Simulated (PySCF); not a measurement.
# TMS (C₄H₁₂Si): NMR shifts at several levels of theory


Programs: PySCF 2.14.0, with density-fitted response routines of our own. Each step states its level of theory. These are calculated values for one molecule in the gas phase, unless marked as measured. Atoms are numbered from 0 throughout.

## 1. The molecule as given

17 atoms, charge 0, multiplicity 1; geometry from: GFN2-xTB.

Bonds of the start (Å): C0–Si1 1.91, Si1–C2 1.91, Si1–C3 1.91, Si1–C4 1.91, C0–H5 1.09, C0–H6 1.09, C0–H7 1.09, C2–H8 1.09, C2–H9 1.09, C2–H10 1.09, C3–H11 1.09, C3–H12 1.09, C3–H13 1.09, C4–H14 1.09, C4–H15 1.09, C4–H16 1.09.

## 2. NMR shieldings: BLYP/6-31G*

Job settings and geometry (Å):

```
{"job": {"kind": "nmr", "xc": "BLYP", "basis": "6-31G*", "pop": false}, "charge": 0, "multiplicity": 1}
C     -0.406572    -1.213421    -1.419378
Si    -0.001168    -0.000673    -0.001754
C      0.008130     1.785545    -0.675355
C     -1.319794    -0.154927     1.370252
C      1.716091    -0.415535     0.721562
H     -1.379676    -1.003559    -1.853159
H     -0.418731    -2.241638    -1.070248
H      0.327027    -1.147965    -2.217335
H      0.242457     2.501867     0.106393
H     -0.958122     2.057909    -1.089187
H      0.746490     1.907664    -1.462097
H     -2.312057     0.075313     0.994143
H     -1.350945    -1.160472     1.779082
H     -1.116988     0.525824     2.191677
H      1.746276    -1.426357     1.117085
H      2.493128    -0.336762    -0.032799
H      1.977455     0.259220     1.531210
```

With the program's defaults for keys left out, this is: GIAO BLYP/6-31G* NMR shielding, non-relativistic, gas phase.

Launch:

```bash
OMP_NUM_THREADS=1 python probes_run.py task.json out
```

One launch serves the whole session: the jobs run in the order shown.

Log:

```text
coarse grid: 13408 points
cycle   1  E = -448.8839760013  dE =  1.171e-02  |g| = 8.849e-01  |ddm| = 3.356e+00
cycle   2  E = -448.6372423930  dE =  2.467e-01  |g| = 1.261e+00  |ddm| = 2.127e+00
cycle   3  E = -449.0933973548  dE = -4.562e-01  |g| = 2.516e-02  |ddm| = 1.347e+00
cycle   4  E = -449.0935371342  dE = -1.398e-04  |g| = 1.476e-02  |ddm| = 5.800e-02
cycle   5  E = -449.0936096874  dE = -7.255e-05  |g| = 5.233e-04  |ddm| = 2.136e-02
cycle   6  E = -449.0936097421  dE = -5.465e-08  |g| = 2.227e-04  |ddm| = 5.479e-04
final grid: 121224 points
cycle   7  E = -449.0272278679  dE = -1.016e-05  |g| = 1.157e-02  |ddm| = 2.208e-02
cycle   8  E = -449.0271834753  dE =  4.439e-05  |g| = 1.733e-02  |ddm| = 2.735e-02
cycle   9  E = -449.0272637033  dE = -8.023e-05  |g| = 3.030e-04  |ddm| = 1.622e-02
cycle  10  E = -449.0272637296  dE = -2.636e-08  |g| = 1.099e-04  |ddm| = 5.933e-04
cycle  11  E = -449.0272637333  dE = -3.627e-09  |g| = 2.044e-05  |ddm| = 1.478e-04
cycle  12  E = -449.0272637333  dE = -8.151e-11  |g| = 1.102e-05  |ddm| = 2.945e-05
converged SCF energy = -449.0272637333

GIAO shielding tensors (ppm)
atom      isotropic    diamagn.    paramagn.     s11        s22        s33       span
  0 C      188.310     249.098     -60.788    185.489    185.570    193.872      8.382
  1 Si     402.305     881.826    -479.521    402.049    402.281    402.585      0.536
  2 C      188.279     249.107     -60.828    185.440    185.524    193.872      8.432
  3 C      188.281     249.087     -60.806    185.464    185.496    193.882      8.418
  4 C      188.277     249.092     -60.815    185.422    185.531    193.878      8.456
  5 H       32.454      30.964       1.490     28.532     30.217     38.614     10.082
  6 H       32.452      30.961       1.490     28.527     30.209     38.618     10.091
  7 H       32.456      30.968       1.487     28.536     30.221     38.610     10.074
  8 H       32.458      30.980       1.478     28.537     30.223     38.614     10.077
  9 H       32.456      30.974       1.483     28.540     30.214     38.615     10.075
 10 H       32.459      30.977       1.482     28.540     30.220     38.616     10.076
 11 H       32.459      30.971       1.488     28.538     30.215     38.624     10.086
 12 H       32.455      30.969       1.486     28.535     30.211     38.619     10.084
 13 H       32.455      30.976       1.479     28.539     30.224     38.603     10.064
 14 H       32.457      30.975       1.482     28.541     30.212     38.617     10.076
 15 H       32.458      30.974       1.485     28.537     30.217     38.621     10.084
 16 H       32.460      30.982       1.478     28.541     30.226     38.612     10.071
```

Wall time 9.5 s (1 thread, shared host).

Shifts follow as δ = σ(reference) − σ, with reference shieldings (ppm) from runs at the same level and on the same kind of geometry: ¹H TMS 32.46, ¹³C TMS 188.3, ²⁹Si TMS 402.3. The references are single molecules in the gas phase. This molecule is itself the reference for ¹³C, ¹H, ²⁹Si, where its shift is zero by definition. Atoms listed in one row are averaged.

```tsv
atoms	environment	σ (ppm)	δ (ppm)
C0, C2, C3, C4	methyl carbon bonded to Si	188.3	0.0
H5, H6, H7, H8, H9 and 7 more	hydrogen on a methyl carbon bonded to Si	32.46	0.00
Si1	silicon bonded to 4 C	402.3	0.0
```

## 3. Shielding tensors: BP86/6-31G*

Same as in step 2 but for these lines:

```diff
@@ -1,2 +1,2 @@
-{"job": {"kind": "nmr", "xc": "BLYP", "basis": "6-31G*", "pop": false}, "charge": 0, "multiplicity": 1}
+{"job": {"kind": "nmr", "xc": "BP86", "basis": "6-31G*", "pop": false}, "charge": 0, "multiplicity": 1}
 C     -0.406572    -1.213421    -1.419378
```

Level: GIAO BP86/6-31G* NMR shielding, non-relativistic, gas phase.

Log:

```text
coarse grid: 13408 points
cycle   1  E = -449.0618161306  dE = -1.265e-02  |g| = 8.267e-01  |ddm| = 3.331e+00
cycle   2  E = -448.8731845807  dE =  1.886e-01  |g| = 1.147e+00  |ddm| = 1.881e+00
cycle   3  E = -449.2437701637  dE = -3.706e-01  |g| = 2.074e-02  |ddm| = 1.156e+00
cycle   4  E = -449.2438797097  dE = -1.095e-04  |g| = 1.050e-02  |ddm| = 4.608e-02
cycle   5  E = -449.2439158490  dE = -3.614e-05  |g| = 7.583e-04  |ddm| = 1.504e-02
cycle   6  E = -449.2439159247  dE = -7.561e-08  |g| = 1.931e-04  |ddm| = 7.731e-04
final grid: 121224 points
cycle   7  E = -449.1738744078  dE = -2.050e-05  |g| = 9.251e-03  |ddm| = 1.993e-02
cycle   8  E = -449.1738476765  dE =  2.673e-05  |g| = 1.352e-02  |ddm| = 2.014e-02
cycle   9  E = -449.1738967755  dE = -4.910e-05  |g| = 1.307e-04  |ddm| = 1.189e-02
cycle  10  E = -449.1738967840  dE = -8.542e-09  |g| = 6.167e-05  |ddm| = 2.045e-04
cycle  11  E = -449.1738967800  dE =  4.029e-09  |g| = 1.778e-05  |ddm| = 7.488e-05
cycle  12  E = -449.1738967801  dE = -8.811e-11  |g| = 2.286e-06  |ddm| = 1.886e-05
converged SCF energy = -449.1738967801

GIAO shielding tensors (ppm)
atom      isotropic    diamagn.    paramagn.     s11        s22        s33       span
  0 C      192.211     250.305     -58.094    189.448    189.526    197.659      8.211
  1 Si     404.190     882.157    -477.967    403.926    404.167    404.477      0.551
  2 C      192.178     250.313     -58.136    189.396    189.482    197.655      8.259
  3 C      192.181     250.294     -58.114    189.420    189.455    197.666      8.246
  4 C      192.177     250.300     -58.123    189.380    189.489    197.662      8.282
  5 H       32.345      30.863       1.482     28.223     30.038     38.775     10.552
  6 H       32.342      30.860       1.482     28.218     30.030     38.779     10.562
  7 H       32.347      30.868       1.479     28.226     30.043     38.771     10.545
  8 H       32.349      30.879       1.470     28.228     30.044     38.775     10.548
  9 H       32.347      30.873       1.474     28.230     30.035     38.776     10.545
 10 H       32.349      30.876       1.473     28.230     30.041     38.777     10.547
 11 H       32.350      30.870       1.480     28.228     30.036     38.785     10.557
 12 H       32.345      30.868       1.478     28.225     30.032     38.779     10.554
 13 H       32.346      30.875       1.471     28.229     30.046     38.764     10.535
 14 H       32.347      30.874       1.474     28.231     30.033     38.777     10.546
 15 H       32.349      30.873       1.476     28.227     30.038     38.782     10.554
 16 H       32.350      30.881       1.470     28.231     30.048     38.772     10.541
```

Run time: 9.9 s. Hardware: 1 thread, shared host.

This run: δ C0 0.0, Si1 0.0, H5 0.00 ppm (means over like atoms).

## 4. NMR shieldings: OPBE/6-31G*

Same as in step 3 but for these lines:

```diff
@@ -1,2 +1,2 @@
-{"job": {"kind": "nmr", "xc": "BP86", "basis": "6-31G*", "pop": false}, "charge": 0, "multiplicity": 1}
+{"job": {"kind": "nmr", "xc": "OPBE", "basis": "6-31G*", "pop": false}, "charge": 0, "multiplicity": 1}
 C     -0.406572    -1.213421    -1.419378
```

With the program's defaults for keys left out, this is: GIAO OPBE/6-31G* NMR shielding, non-relativistic, gas phase.

Log:

```text
coarse grid: 13408 points
cycle   1  E = -448.9837497704  dE = -8.012e-02  |g| = 7.478e-01  |ddm| = 3.330e+00
cycle   2  E = -448.8527532566  dE =  1.310e-01  |g| = 1.002e+00  |ddm| = 1.742e+00
cycle   3  E = -449.1349990562  dE = -2.822e-01  |g| = 1.705e-02  |ddm| = 1.027e+00
cycle   4  E = -449.1350559984  dE = -5.694e-05  |g| = 9.034e-03  |ddm| = 2.633e-02
cycle   5  E = -449.1350813860  dE = -2.539e-05  |g| = 1.088e-03  |ddm| = 1.300e-02
cycle   6  E = -449.1350817884  dE = -4.024e-07  |g| = 1.380e-04  |ddm| = 2.113e-03
final grid: 121224 points
cycle   7  E = -449.0553623575  dE = -5.874e-05  |g| = 1.320e-02  |ddm| = 3.277e-02
cycle   8  E = -449.0553230266  dE =  3.933e-05  |g| = 1.793e-02  |ddm| = 2.768e-02
cycle   9  E = -449.0554089447  dE = -8.592e-05  |g| = 3.033e-04  |ddm| = 1.603e-02
cycle  10  E = -449.0554089662  dE = -2.148e-08  |g| = 1.643e-04  |ddm| = 6.095e-04
cycle  11  E = -449.0554089746  dE = -8.372e-09  |g| = 1.472e-05  |ddm| = 2.258e-04
cycle  12  E = -449.0554089746  dE = -4.866e-11  |g| = 7.113e-06  |ddm| = 2.178e-05
converged SCF energy = -449.0554089746

GIAO shielding tensors (ppm)
atom      isotropic    diamagn.    paramagn.     s11        s22        s33       span
  0 C      196.170     252.694     -56.524    193.770    193.845    200.896      7.126
  1 Si     402.423     881.478    -479.054    402.140    402.404    402.726      0.587
  2 C      196.146     252.704     -56.558    193.727    193.811    200.900      7.173
  3 C      196.147     252.685     -56.538    193.755    193.779    200.908      7.153
  4 C      196.145     252.691     -56.546    193.712    193.817    200.904      7.192
  5 H       32.388      31.097       1.291     28.119     30.013     39.031     10.912
  6 H       32.385      31.093       1.291     28.114     30.006     39.035     10.920
  7 H       32.389      31.101       1.289     28.122     30.018     39.027     10.905
  8 H       32.391      31.112       1.279     28.124     30.020     39.031     10.907
  9 H       32.389      31.106       1.284     28.127     30.010     39.031     10.905
 10 H       32.392      31.109       1.283     28.126     30.016     39.033     10.906
 11 H       32.392      31.103       1.289     28.124     30.012     39.041     10.917
 12 H       32.388      31.101       1.287     28.122     30.007     39.035     10.913
 13 H       32.388      31.109       1.279     28.125     30.021     39.019     10.894
 14 H       32.390      31.107       1.283     28.127     30.009     39.033     10.906
 15 H       32.391      31.106       1.285     28.124     30.013     39.037     10.913
 16 H       32.393      31.114       1.278     28.127     30.023     39.028     10.901
```

Run time: 9.4 s. Hardware: 1 thread, shared host.

This run: δ C0 0.0, Si1 0.0, H5 0.00 ppm (means over like atoms).

## 5. NMR shieldings: KT2/6-31G*

Same as in step 4 but for these lines:

```diff
@@ -1,2 +1,2 @@
-{"job": {"kind": "nmr", "xc": "OPBE", "basis": "6-31G*", "pop": false}, "charge": 0, "multiplicity": 1}
+{"job": {"kind": "nmr", "xc": "KT2", "basis": "6-31G*", "pop": false}, "charge": 0, "multiplicity": 1}
 C     -0.406572    -1.213421    -1.419378
```

With the program's defaults for keys left out, this is: GIAO KT2/6-31G* NMR shielding, non-relativistic, gas phase.

Log:

```text
coarse grid: 13408 points
cycle   1  E = -454.4070721232  dE = -1.232e-02  |g| = 7.343e-01  |ddm| = 3.297e+00
cycle   2  E = -454.2810043623  dE =  1.261e-01  |g| = 9.813e-01  |ddm| = 1.727e+00
cycle   3  E = -454.5568757294  dE = -2.759e-01  |g| = 1.129e-02  |ddm| = 1.022e+00
cycle   4  E = -454.5569054903  dE = -2.976e-05  |g| = 7.396e-03  |ddm| = 3.003e-02
cycle   5  E = -454.5569232628  dE = -1.777e-05  |g| = 9.293e-04  |ddm| = 1.106e-02
cycle   6  E = -454.5569235004  dE = -2.376e-07  |g| = 1.559e-04  |ddm| = 1.347e-03
final grid: 121224 points
cycle   7  E = -454.4533932257  dE = -6.088e-05  |g| = 9.500e-03  |ddm| = 2.723e-02
cycle   8  E = -454.4533715658  dE =  2.166e-05  |g| = 1.305e-02  |ddm| = 2.024e-02
cycle   9  E = -454.4534176967  dE = -4.613e-05  |g| = 2.404e-04  |ddm| = 1.173e-02
cycle  10  E = -454.4534177143  dE = -1.768e-08  |g| = 9.327e-05  |ddm| = 5.234e-04
cycle  11  E = -454.4534177171  dE = -2.710e-09  |g| = 1.193e-05  |ddm| = 1.325e-04
cycle  12  E = -454.4534177171  dE = -2.740e-11  |g| = 7.256e-06  |ddm| = 1.808e-05
converged SCF energy = -454.4534177171

GIAO shielding tensors (ppm)
atom      isotropic    diamagn.    paramagn.     s11        s22        s33       span
  0 C      194.669     251.756     -57.086    191.799    191.876    200.334      8.535
  1 Si     408.628     881.917    -473.288    408.351    408.614    408.920      0.569
  2 C      194.637     251.764     -57.127    191.749    191.833    200.328      8.580
  3 C      194.639     251.745     -57.106    191.770    191.808    200.338      8.568
  4 C      194.637     251.752     -57.115    191.733    191.841    200.338      8.605
  5 H       32.382      31.053       1.329     28.187     30.049     38.909     10.722
  6 H       32.379      31.049       1.329     28.181     30.041     38.913     10.732
  7 H       32.383      31.057       1.326     28.190     30.054     38.905     10.714
  8 H       32.386      31.068       1.318     28.192     30.056     38.909     10.717
  9 H       32.383      31.062       1.322     28.194     30.046     38.910     10.716
 10 H       32.386      31.065       1.321     28.194     30.052     38.911     10.717
 11 H       32.386      31.059       1.327     28.192     30.048     38.919     10.727
 12 H       32.382      31.057       1.325     28.189     30.043     38.913     10.724
 13 H       32.383      31.064       1.319     28.194     30.058     38.898     10.704
 14 H       32.384      31.063       1.321     28.195     30.045     38.911     10.717
 15 H       32.386      31.062       1.323     28.191     30.049     38.916     10.725
 16 H       32.387      31.070       1.317     28.196     30.059     38.906     10.711
```

It took 9.4 s on 1 thread, shared host.

In short: δ C0 0.0, Si1 0.0, H5 0.00 ppm (means over like atoms).

## 6. NMR shieldings: KT3/6-31G*

Same as in step 5 but for these lines:

```diff
@@ -1,2 +1,2 @@
-{"job": {"kind": "nmr", "xc": "KT2", "basis": "6-31G*", "pop": false}, "charge": 0, "multiplicity": 1}
+{"job": {"kind": "nmr", "xc": "KT3", "basis": "6-31G*", "pop": false}, "charge": 0, "multiplicity": 1}
 C     -0.406572    -1.213421    -1.419378
```

Method: GIAO KT3/6-31G* NMR shielding, non-relativistic, gas phase.

Log:

```text
coarse grid: 13408 points
cycle   1  E = -454.0112618314  dE = -4.103e-02  |g| = 7.539e-01  |ddm| = 3.323e+00
cycle   2  E = -453.8779035159  dE =  1.334e-01  |g| = 1.005e+00  |ddm| = 1.822e+00
cycle   3  E = -454.1695234744  dE = -2.916e-01  |g| = 1.442e-02  |ddm| = 1.080e+00
cycle   4  E = -454.1695558079  dE = -3.233e-05  |g| = 1.018e-02  |ddm| = 3.023e-02
cycle   5  E = -454.1695894583  dE = -3.365e-05  |g| = 8.113e-04  |ddm| = 1.495e-02
cycle   6  E = -454.1695896678  dE = -2.096e-07  |g| = 1.232e-04  |ddm| = 1.646e-03
final grid: 121224 points
cycle   7  E = -454.0686183741  dE = -7.009e-05  |g| = 1.528e-03  |ddm| = 2.494e-02
cycle   8  E = -454.0686184108  dE = -3.669e-08  |g| = 1.379e-03  |ddm| = 4.552e-03
cycle   9  E = -454.0686190291  dE = -6.183e-07  |g| = 2.474e-04  |ddm| = 2.302e-03
cycle  10  E = -454.0686190452  dE = -1.613e-08  |g| = 7.577e-05  |ddm| = 3.089e-04
cycle  11  E = -454.0686190468  dE = -1.603e-09  |g| = 1.449e-05  |ddm| = 9.216e-05
cycle  12  E = -454.0686190469  dE = -5.934e-11  |g| = 1.858e-06  |ddm| = 1.649e-05
converged SCF energy = -454.0686190469

GIAO shielding tensors (ppm)
atom      isotropic    diamagn.    paramagn.     s11        s22        s33       span
  0 C      193.048     252.079     -59.031    190.493    190.568    198.082      7.589
  1 Si     405.565     881.186    -475.620    405.289    405.551    405.856      0.566
  2 C      193.022     252.090     -59.067    190.451    190.532    198.084      7.633
  3 C      193.023     252.070     -59.047    190.474    190.502    198.093      7.618
  4 C      193.021     252.077     -59.055    190.435    190.538    198.090      7.655
  5 H       32.558      31.333       1.225     28.476     30.267     38.930     10.454
  6 H       32.555      31.330       1.225     28.471     30.259     38.934     10.463
  7 H       32.559      31.337       1.222     28.480     30.271     38.927     10.447
  8 H       32.562      31.349       1.212     28.481     30.273     38.930     10.450
  9 H       32.560      31.342       1.217     28.484     30.264     38.931     10.448
 10 H       32.562      31.346       1.216     28.483     30.270     38.933     10.449
 11 H       32.562      31.340       1.223     28.481     30.265     38.940     10.459
 12 H       32.558      31.338       1.220     28.479     30.261     38.935     10.456
 13 H       32.559      31.346       1.213     28.482     30.275     38.919     10.437
 14 H       32.560      31.344       1.216     28.484     30.262     38.933     10.449
 15 H       32.562      31.343       1.218     28.481     30.267     38.937     10.456
 16 H       32.563      31.351       1.212     28.484     30.277     38.928     10.443
```

Run time: 9.2 s. Hardware: 1 thread, shared host.

In short: δ C0 0.0, Si1 0.0, H5 0.00 ppm (means over like atoms).

## 7. NMR shieldings: B97-D/6-31G*

Same as in step 6 but for these lines:

```diff
@@ -1,2 +1,2 @@
-{"job": {"kind": "nmr", "xc": "KT3", "basis": "6-31G*", "pop": false}, "charge": 0, "multiplicity": 1}
+{"job": {"kind": "nmr", "xc": "B97-D", "basis": "6-31G*", "pop": false}, "charge": 0, "multiplicity": 1}
 C     -0.406572    -1.213421    -1.419378
```

Level: GIAO B97-D/6-31G* NMR shielding, non-relativistic, gas phase.

Log:

```text
coarse grid: 13408 points
cycle   1  E = -448.9206821155  dE = -4.239e-02  |g| = 7.887e-01  |ddm| = 3.333e+00
cycle   2  E = -448.7676844010  dE =  1.530e-01  |g| = 1.065e+00  |ddm| = 1.807e+00
cycle   3  E = -449.0887370117  dE = -3.211e-01  |g| = 2.091e-02  |ddm| = 1.092e+00
cycle   4  E = -449.0888167266  dE = -7.971e-05  |g| = 1.422e-02  |ddm| = 4.771e-02
cycle   5  E = -449.0888831265  dE = -6.640e-05  |g| = 4.178e-04  |ddm| = 1.993e-02
cycle   6  E = -449.0888831638  dE = -3.728e-08  |g| = 1.391e-04  |ddm| = 4.247e-04
final grid: 121224 points
cycle   7  E = -449.0211420039  dE = -4.074e-05  |g| = 2.828e-03  |ddm| = 2.026e-02
cycle   8  E = -449.0211403061  dE =  1.698e-06  |g| = 3.743e-03  |ddm| = 6.830e-03
cycle   9  E = -449.0211442191  dE = -3.913e-06  |g| = 2.001e-04  |ddm| = 3.959e-03
cycle  10  E = -449.0211442282  dE = -9.146e-09  |g| = 8.960e-05  |ddm| = 3.016e-04
cycle  11  E = -449.0211442306  dE = -2.357e-09  |g| = 1.532e-05  |ddm| = 1.193e-04
cycle  12  E = -449.0211442306  dE = -4.957e-11  |g| = 6.793e-06  |ddm| = 2.171e-05
converged SCF energy = -449.0211442306

GIAO shielding tensors (ppm)
atom      isotropic    diamagn.    paramagn.     s11        s22        s33       span
  0 C      191.432     250.559     -59.127    188.870    188.945    196.479      7.609
  1 Si     408.934     881.253    -472.319    408.676    408.913    409.213      0.537
  2 C      191.402     250.568     -59.166    188.822    188.906    196.479      7.658
  3 C      191.404     250.549     -59.145    188.845    188.878    196.489      7.644
  4 C      191.401     250.555     -59.154    188.805    188.911    196.486      7.681
  5 H       32.526      31.120       1.406     28.494     30.269     38.816     10.322
  6 H       32.523      31.117       1.406     28.489     30.262     38.820     10.331
  7 H       32.528      31.124       1.403     28.497     30.274     38.812     10.314
  8 H       32.530      31.136       1.394     28.499     30.275     38.816     10.317
  9 H       32.528      31.129       1.399     28.502     30.266     38.817     10.315
 10 H       32.530      31.133       1.397     28.501     30.272     38.818     10.316
 11 H       32.531      31.127       1.404     28.499     30.268     38.826     10.326
 12 H       32.527      31.125       1.402     28.496     30.263     38.820     10.324
 13 H       32.527      31.133       1.394     28.500     30.277     38.805     10.304
 14 H       32.528      31.131       1.398     28.502     30.265     38.818     10.316
 15 H       32.530      31.130       1.400     28.499     30.269     38.822     10.324
 16 H       32.531      31.138       1.393     28.502     30.279     38.813     10.311
```

Run time: 9.1 s. Hardware: 1 thread, shared host.

In short: δ C0 0.0, Si1 0.0, H5 0.00 ppm (means over like atoms).

(Part 1 of 2 ends here.)
